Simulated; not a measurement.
# Mo4Ru: what a guessed cell relaxes into

Aim: relax a trial structure of Mo4Ru and see where it ends.

Program: an electronic-structure code. Level of theory: DFT PBE, scalar-relativistic, plane waves, PAW. These are calculated values, not measurements.

### Step 1. The starting structure

It takes space group P6/mmm (No. 191, hexagonal). Conventional cell: a = 4.211 Å, b = 4.211 Å, c = 6.628 Å, α = 90.00°, β = 90.00°, γ = 120.00°. Mo (site symmetry mmm) has 6 Mo at 2.11 Å as nearest neighbours. Mo (site symmetry 6/mmm) is surrounded by 6 Mo at 2.11 Å. Ru (site symmetry 6/mmm) has 2 Mo at 3.31 Å as nearest neighbours.

Coordinates:

```
Mo Ru
1.0
     4.21109    0.00000    0.00000
    -2.10555    3.64691    0.00000
     0.00000    0.00000    6.62776
Mo Ru
4 1
Direct
  0.50000 0.00000 0.00000
  0.00000 0.50000 0.00000
  0.50000 0.50000 0.00000
  0.00000 0.00000 0.00000
  0.00000 0.00000 0.50000
```

The cell is invented: random cell by space group and Wyckoff sites (P6/mmm, No. 191). Lengths come from tabulated atomic sizes and are only a guess.

### Step 2. A first look at the guess

File input.yaml:

```yaml
crystal:
  lattice:
    - [4.21109004, 0.0, 0.0]
    - [-2.10554502, 3.64691096, 0.0]
    - [0.0, 0.0, 6.62776079]
  atoms:
    - { symbol: Mo, position: [0.5, 0.0, 0.0] }
    - { symbol: Mo, position: [0.0, 0.5, 0.0] }
    - { symbol: Mo, position: [0.5, 0.5, 0.0] }
    - { symbol: Mo, position: [0.0, 0.0, 0.0] }
    - { symbol: Ru, position: [0.0, 0.0, 0.5] }
basis:
  ecutwfc: 420
kpoints:
  mp_grid: { grid: [6, 6, 4] }
hamiltonian:
  xc: pbe
scf:
  occupations: { method: gaussian, width: 0.1 }
  lower_state_search: "off"
output:
  forces: true
  stress: true
  eigenvalues: true
```

Launch:

```
$ dft run input.yaml --threads 1 --pin off --max-ram 2560MiB --backend cpu --events-out ev --progress --plain --runs-dir out
```

Log, cut to the lines that bear on the results:

```text
[...]
SCF converged after 10 iterations
Free energy (F): -25669.418249 eV
[...]
E sigma→0 (E₀):  -25669.385810 eV
Entropy (-TS):   -0.064878 eV (-12.976 meV/atom)
Fermi energy:    14.664153 eV
[...]
--- Forces (eV/Å), atoms counted from 1 ---
  atom   1  Mo     0.00000000     0.00000000     0.00000000
  atom   2  Mo     0.00000000     0.00000000     0.00000000
  atom   3  Mo     0.00000000     0.00000000     0.00000000
  atom   4  Mo     0.00000000     0.00000000     0.00000000
  atom   5  Ru     0.00000000    -0.00000000     0.00000000
[...]
--- Stress (GPa, compression-positive) ---
      179.474858       0.000000       0.000000
       -0.000000     179.474858       0.000000
        0.000000       0.000000     -20.485569
  P = ⅓ Tr σ = 112.8214 GPa (1128.214 kbar)
--- Band table (eV; the first three rows and the last of 21) ---
[...]
```

Run time: 14 s. Hardware: 1 thread of Intel Xeon at 2.50GHz (Skylake/Cascade Lake), shared host; peak memory 0.42 GiB.

The probe gives pressure 112.8 GPa, largest force 0.00 eV/Å, gap on this mesh none (metal). A cheap, loose relaxation comes first.

[end of part 1 of 3]
